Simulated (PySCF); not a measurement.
# UCCSD(T)/STO-3G run of CaH (SMILES [CaH])

What is the vertical doublet–quartet gap of CaH at UCCSD(T)/STO-3G? 

Program for the calculation: PySCF 2.14.0.

11 further runs of the same task are left out: 11 set aside as unsound or not needed.

### Step 1. Starting point

CaH has 2 atoms, charge 0, and is taken as a doublet. As SMILES, `[CaH]`. The shape comes from GFN2-xTB, which is rough for such elements, and wasn't checked as a minimum.

Bond lengths: Ca1–H2 2.030 Å.

### Step 2. A single-point energy at UCCSD(T)/STO-3G

File mol.xyz:

```xyz
2

Ca     0.000000     0.000000     0.000000
H      0.000000     0.000000     2.029880
```

File job.py:

```python
from pyscf import gto, cc

molecule = gto.Mole()
molecule.atom = 'mol.xyz'
molecule.spin = 1
molecule.max_memory = 1860
molecule.basis = 'sto-3g'
molecule.verbose = 3
molecule.build()

hf = molecule.UHF()
hf.conv_tol = 1e-10
hf.kernel()
if not hf.converged:
    hf = hf.newton().run(hf.mo_coeff, hf.mo_occ)

mycc = cc.CCSD(hf, frozen=5)
mycc.kernel()
e_t = mycc.ccsd_t()
energy = mycc.e_tot + e_t
print('E(%s) = %.9f' % ('CCSD(T)', energy))
```

The run is started by

```sh
$ OMP_NUM_THREADS=1 python job.py
```

Output:

```text
converged SCF energy = -670.486212408965  <S^2> = 0.79269839  2S+1 = 2.0422521
E(UCCSD) = -670.5168001717296  E_corr = -0.03058776276419615
UCCSD(T) correction = -0.000446782655692698
E(CCSD(T)) = -670.517246954
```

Run time: 0.7 s. Hardware: 1 thread of Intel Xeon Platinum 8488C (Sapphire Rapids), shared host; peak memory 0.12 GiB.

### Step 3. The quartet, same level

File run.py:

```python
from pyscf import gto, cc

mol = gto.Mole()
mol.atom = 'Ca 0.000000 0.000000 0.000000; H 0.000000 0.000000 2.029880'
mol.spin = 3
mol.verbose = 3
mol.max_memory = 1860
mol.basis = 'sto-3g'
mol.build()

myscf = mol.UHF()
myscf.conv_tol = 1e-10
myscf.kernel()
if not myscf.converged:
    myscf = myscf.newton().run(myscf.mo_coeff, myscf.mo_occ)

mycc = cc.CCSD(myscf, frozen=5)
mycc.kernel()
e_t = mycc.ccsd_t()
energy = mycc.e_tot + e_t
print('Final energy', energy)
```

The run is started by

```sh
$ OMP_NUM_THREADS=1 python run.py
```

Output:

```text
WARN: HOMO 0.161174891148494 >= LUMO -0.321414341546374

converged SCF energy = -670.331927104351  <S^2> = 3.7501808  2S+1 = 4.0000904
E(UCCSD) = -670.3355593030751  E_corr = -0.003632198724189947
UCCSD(T) correction = -6.6407788841982e-05
Final energy -670.335625710864
```

Wall time 0.68 s (1 thread of Intel Xeon Platinum 8488C (Sapphire Rapids), shared host); peak memory 0.12 GiB.

### Step 4. Summary of results

At UCCSD(T)/STO-3G, 5 core orbitals frozen:

```
                                                           quantity          value
                                              doublet: total energy  -670.51725 Eh
                      doublet: dipole moment (Hartree–Fock density)         1.68 D
doublet: HOMO energy (Hartree–Fock orbitals) (highest over α and β)       -4.26 eV
 doublet: LUMO energy (Hartree–Fock orbitals) (lowest over α and β)        4.14 eV
               doublet: correlation energy (5 core orbitals frozen)      -31.0 mEh
                                            doublet: (T) correction      -0.45 mEh
                         doublet: ⟨S²⟩ of the reference determinant          0.793
                                             doublet: T1 diagnostic          0.015
                                              quartet: total energy  -670.33563 Eh
                      quartet: dipole moment (Hartree–Fock density)         2.59 D
quartet: HOMO energy (Hartree–Fock orbitals) (highest over α and β)       -1.56 eV
 quartet: LUMO energy (Hartree–Fock orbitals) (lowest over α and β)        1.54 eV
               quartet: correlation energy (5 core orbitals frozen)       -3.7 mEh
                                            quartet: (T) correction      -0.07 mEh
                         quartet: ⟨S²⟩ of the reference determinant          3.750
                                             quartet: T1 diagnostic          0.002
                   vertical energy of the quartet above the doublet       4.942 eV
```

In words: At this shape the quartet lies 4.94 eV (477 kJ/mol) above the doublet. In a minimal basis such a difference can be off by several eV, whatever the method. The triples (doublet) make up 1.4 % of the correlation energy. The triples (quartet) make up 1.8 % of the correlation energy.
